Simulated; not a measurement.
# ZrHIClOF: geometry optimisation

Aim: relax ZrHIClOF at this level.

The runs use an electronic-structure code; RKS PBE-D4/def2-TZVP.

## (1) The starting structure

SMILES `[OH][Zr]([F])([Cl])[I]`, 6 atoms, charge 0, spin multiplicity 1.

Atoms are counted from 1 here; the program's logs count them from 0.

Bond lengths: O1–Zr2 1.896 Å, O1–H6 0.968 Å, Zr2–F3 1.905 Å, Zr2–Cl4 2.357 Å, Zr2–I5 2.731 Å. Angles: Zr2–O1–H6 179.1°, O1–Zr2–F3 109.1°, O1–Zr2–Cl4 109.6°, O1–Zr2–I5 108.9°, F3–Zr2–Cl4 109.7°, F3–Zr2–I5 109.4°, Cl4–Zr2–I5 110.0°.

Geometry (Å):

```xyz
6
charge 0, multiplicity 1
O    -1.05420    1.00091   -0.27671
Zr    0.21820   -0.37881   -0.00725
F     0.13278   -1.60084   -1.46575
Cl   -0.25459   -1.51072    2.00482
I     2.71300    0.72756    0.10473
H    -1.71309    1.69790   -0.40595
```

## (2) Relaxation

File input.yaml:

```yaml
crystal:
  periodic: [false, false, false]
  atoms:
    - { symbol: O, position_ang: [-1.054199, 1.000908, -0.276706] }
    - { symbol: Zr, position_ang: [0.218201, -0.378811, -0.007249] }
    - { symbol: F, position_ang: [0.132782, -1.600837, -1.465748] }
    - { symbol: Cl, position_ang: [-0.254594, -1.510717, 2.004824] }
    - { symbol: I, position_ang: [2.713002, 0.727558, 0.104726] }
    - { symbol: H, position_ang: [-1.713092, 1.697898, -0.405946] }
basis:
  gaussian: { orbitals: def2-TZVP }
hamiltonian:
  xc: pbe
  dispersion: d4
output:
  forces: true
relax:
  f_tol: 0.003
  max_steps: 120
```

Run with:

```
$ dft run input.yaml --threads 1 --pin off --max-ram 2560MiB --backend cpu --events-out ev --progress --plain --runs-dir out
```

Standard output:

```text
Warning: RAYON_NUM_THREADS=1 ignored (pool sized by the plan → 1); use --threads N
The last accepted step is kept in <dir> (removed where the run ends without a failure and the disk answers)
Engine: dft, x86_64-unknown-linux-gnu
Functional definition: PBE
  parameter kappa = 0.804
  parameter beta = 0.06672455060314922
  exchange = pbe_x(kappa = kappa, mu = beta*pi^2/3)
  correlation = pbe_c(beta = beta)
1295 factors; their error is unknown
mean field evaluation 1: about -26675.6961 eV, gradient 7.9e1 eV
mean field evaluation 2: about -26529.1710 eV, gradient 2.6e2 eV
mean field evaluation 4: about -26681.4924 eV, gradient 4.0e1 eV
mean field evaluation 8: about -26685.7210 eV, gradient 7.0e-1 eV
mean field evaluation 16: about -26685.7125 eV, gradient 2.3e-3 eV
mean field -26685.71251388 eV, -980.6818466593 hartree, gradient 4.8e-5 eV, S^2 0.000000; 0 other end points of the search recorded, 0 dependent functions left out
the calculation of the forces begins
reference -26685.71257947 eV, -980.6818490698 hartree; 36, 36 occupied and 159, 159 virtual orbitals, 1295 factors
relax step   1: F+E_penalty+E_count = -26685.89940762 eV  Δ(F+E_penalty+E_count) = +0.000e0 eV  max|allowed force component| = 1.504e-1 eV/Å  Δτ_max = 0.0000 Å  (32 SCF iters, accepted)
these checks for a lower state are left out or cut short: starts, cluster_reference, orbital_swaps, neighbouring_geometries, increment
1295 factors; their error is unknown
mean field -26685.71288056 eV, -980.6818601349 hartree, gradient 9.3e-6 eV, S^2 0.000000; 0 other end points of the search recorded, 0 dependent functions left out
the calculation of the forces begins
reference -26685.71294616 eV, -980.6818625454 hartree; 36, 36 occupied and 159, 159 virtual orbitals, 1295 factors
relax step   2: F+E_penalty+E_count = -26685.90000343 eV  Δ(F+E_penalty+E_count) = -5.958e-4 eV  max|allowed force component| = 4.542e-2 eV/Å  Δτ_max = 0.0075 Å  (34 SCF iters, accepted)
these checks for a lower state are left out or cut short: starts, cluster_reference, orbital_swaps, neighbouring_geometries, increment
1295 factors; their error is unknown
mean field evaluation 32: about -26685.7130 eV, gradient 1.7e-5 eV
mean field -26685.71303302 eV, -980.6818657375 hartree, gradient 1.7e-5 eV, S^2 0.000000; 0 other end points of the search recorded, 0 dependent functions left out
the calculation of the forces begins
reference -26685.71309862 eV, -980.6818681481 hartree; 36, 36 occupied and 159, 159 virtual orbitals, 1295 factors
relax step   3: F+E_penalty+E_count = -26685.90005131 eV  Δ(F+E_penalty+E_count) = -4.788e-5 eV  max|allowed force component| = 8.017e-3 eV/Å  Δτ_max = 0.0014 Å  (25 SCF iters, accepted)
these checks for a lower state are left out or cut short: starts, cluster_reference, orbital_swaps, neighbouring_geometries, increment
1295 factors; their error is unknown
mean field -26685.71302952 eV, -980.6818656089 hartree, gradient 2.0e-5 eV, S^2 0.000000; 0 other end points of the search recorded, 0 dependent functions left out
the calculation of the forces begins
reference -26685.71309512 eV, -980.6818680195 hartree; 36, 36 occupied and 159, 159 virtual orbitals, 1295 factors
relax step   4: F+E_penalty+E_count = -26685.90005757 eV  Δ(F+E_penalty+E_count) = -6.254e-6 eV  max|allowed force component| = 7.414e-3 eV/Å  Δτ_max = 0.0007 Å  (23 SCF iters, accepted)
these checks for a lower state are left out or cut short: starts, cluster_reference, orbital_swaps, neighbouring_geometries, increment
1295 factors; their error is unknown
mean field -26685.71302879 eV, -980.6818655823 hartree, gradient 1.0e-5 eV, S^2 0.000000; 0 other end points of the search recorded, 0 dependent functions left out
the calculation of the forces begins
reference -26685.71309441 eV, -980.6818679937 hartree; 36, 36 occupied and 159, 159 virtual orbitals, 1295 factors
relax step   5: F+E_penalty+E_count = -26685.90012740 eV  Δ(F+E_penalty+E_count) = -6.983e-5 eV  max|allowed force component| = 1.421e-2 eV/Å  Δτ_max = 0.0104 Å  (33 SCF iters, accepted)
these checks for a lower state are left out or cut short: starts, cluster_reference, orbital_swaps, neighbouring_geometries, increment
1295 factors; their error is unknown
mean field -26685.71313482 eV, -980.6818694786 hartree, gradient 1.0e-5 eV, S^2 0.000000; 0 other end points of the search recorded, 0 dependent functions left out
the calculation of the forces begins
reference -26685.71320048 eV, -980.6818718917 hartree; 36, 36 occupied and 159, 159 virtual orbitals, 1295 factors
relax step   6: F+E_penalty+E_count = -26685.90019814 eV  Δ(F+E_penalty+E_count) = -7.075e-5 eV  max|allowed force component| = 2.170e-3 eV/Å  Δτ_max = 0.0137 Å  (32 SCF iters, accepted)
these checks for a lower state are left out or cut short: starts, cluster_reference, orbital_swaps, neighbouring_geometries, increment
1295 factors; their error is unknown
mean field -26685.71313092 eV, -980.6818693354 hartree, gradient 8.5e-6 eV, S^2 0.000000; 0 other end points of the search recorded, 0 dependent functions left out
the calculation of the forces begins
reference -26685.71319661 eV, -980.6818717493 hartree; 36, 36 occupied and 159, 159 virtual orbitals, 1295 factors
relax step   7: F+E_penalty+E_count = -26685.90020546 eV  Δ(F+E_penalty+E_count) = -7.314e-6 eV  max|allowed force component| = 5.231e-3 eV/Å  Δτ_max = 0.0082 Å  (33 SCF iters, accepted)
these checks for a lower state are left out or cut short: starts, cluster_reference, orbital_swaps, neighbouring_geometries, increment
1295 factors; their error is unknown
mean field evaluation 64: about -26685.7131 eV, gradient 1.8e-4 eV
mean field -26685.71313596 eV, -980.6818695206 hartree, gradient 7.7e-6 eV, S^2 0.000000; 0 other end points of the search recorded, 0 dependent functions left out
the calculation of the forces begins
reference -26685.71320164 eV, -980.6818719344 hartree; 36, 36 occupied and 159, 159 virtual orbitals, 1295 factors
relax step   8: F+E_penalty+E_count = -26685.90020623 eV  Δ(F+E_penalty+E_count) = -7.728e-7 eV  max|allowed force component| = 1.123e-3 eV/Å  Δτ_max = 0.0010 Å  (24 SCF iters, accepted)
1295 factors; their error is unknown
mean field -26685.71313596 eV, -980.6818695206 hartree, gradient 7.3e-6 eV, S^2 0.000000; 1 other end points of the search recorded, 0 dependent functions left out
the calculation of the forces begins
reference -26685.71320164 eV, -980.6818719344 hartree; 36, 36 occupied and 159, 159 virtual orbitals, 1295 factors
Total energy: -26685.90027191 eV, -980.6887466399 hartree
Atom 0 at    -1.065456     0.989596    -0.295414 Å, force    -0.000375     0.000866     0.000190 eV/Å
Atom 1 at     0.217827    -0.379011    -0.011599 Å, force    -0.000151     0.000517    -0.001123 eV/Å
Atom 2 at     0.138947    -1.612054    -1.462710 Å, force     0.000157    -0.000301     0.000384 eV/Å
Atom 3 at    -0.256421    -1.503374     1.998492 Å, force    -0.000177    -0.000346     0.000348 eV/Å
Atom 4 at     2.708106     0.731175     0.106758 Å, force     0.000047     0.000022     0.000038 eV/Å
Atom 5 at    -1.700904     1.709668    -0.381624 Å, force     0.000499    -0.000758     0.000163 eV/Å
Dipole moment:    -0.375530     0.435245    -0.092279 e Å
```

Wall time 74 s (1 thread of AMD EPYC 7R43 (Zen 3), shared host); peak memory 0.27 GiB.

Energy and force along the way:

```
step  energy from step 1 (eV)  largest force component (eV/Å)
   1                   0.0000                          0.1504
   2                  -0.0006                          0.0454
   3                  -0.0006                          0.0080
   4                  -0.0006                          0.0074
   5                  -0.0007                          0.0142
   6                  -0.0008                          0.0022
   7                  -0.0008                          0.0052
   8                  -0.0008                          0.0011
```

Bonds that changed most:

| bond | before (Å) | after (Å) | change (Å) |
| --- | --- | --- | --- |
| Zr2–Cl4 | 2.357 | 2.352 | -0.005 |
| O1–H6 | 0.968 | 0.964 | -0.004 |
| Zr2–I5 | 2.731 | 2.729 | -0.002 |
| O1–Zr2 | 1.896 | 1.897 | +0.001 |
| Zr2–F3 | 1.905 | 1.906 | +0.001 |

## (3) Outcome

| quantity | value |
| --- | --- |
| energy gained | 0.0008 eV |
| root mean square move | 0.017 Å |
| dipole moment | 2.80 D |

In words: Bond lengths: O1–Zr2 1.897 Å, O1–H6 0.964 Å, Zr2–F3 1.906 Å, Zr2–Cl4 2.352 Å, Zr2–I5 2.729 Å. Angles: Zr2–O1–H6 176.1°, O1–Zr2–F3 109.0°, O1–Zr2–Cl4 109.7°, O1–Zr2–I5 109.3°, F3–Zr2–Cl4 109.5°, F3–Zr2–I5 109.5°, Cl4–Zr2–I5 110.0°. No frequencies were computed here.
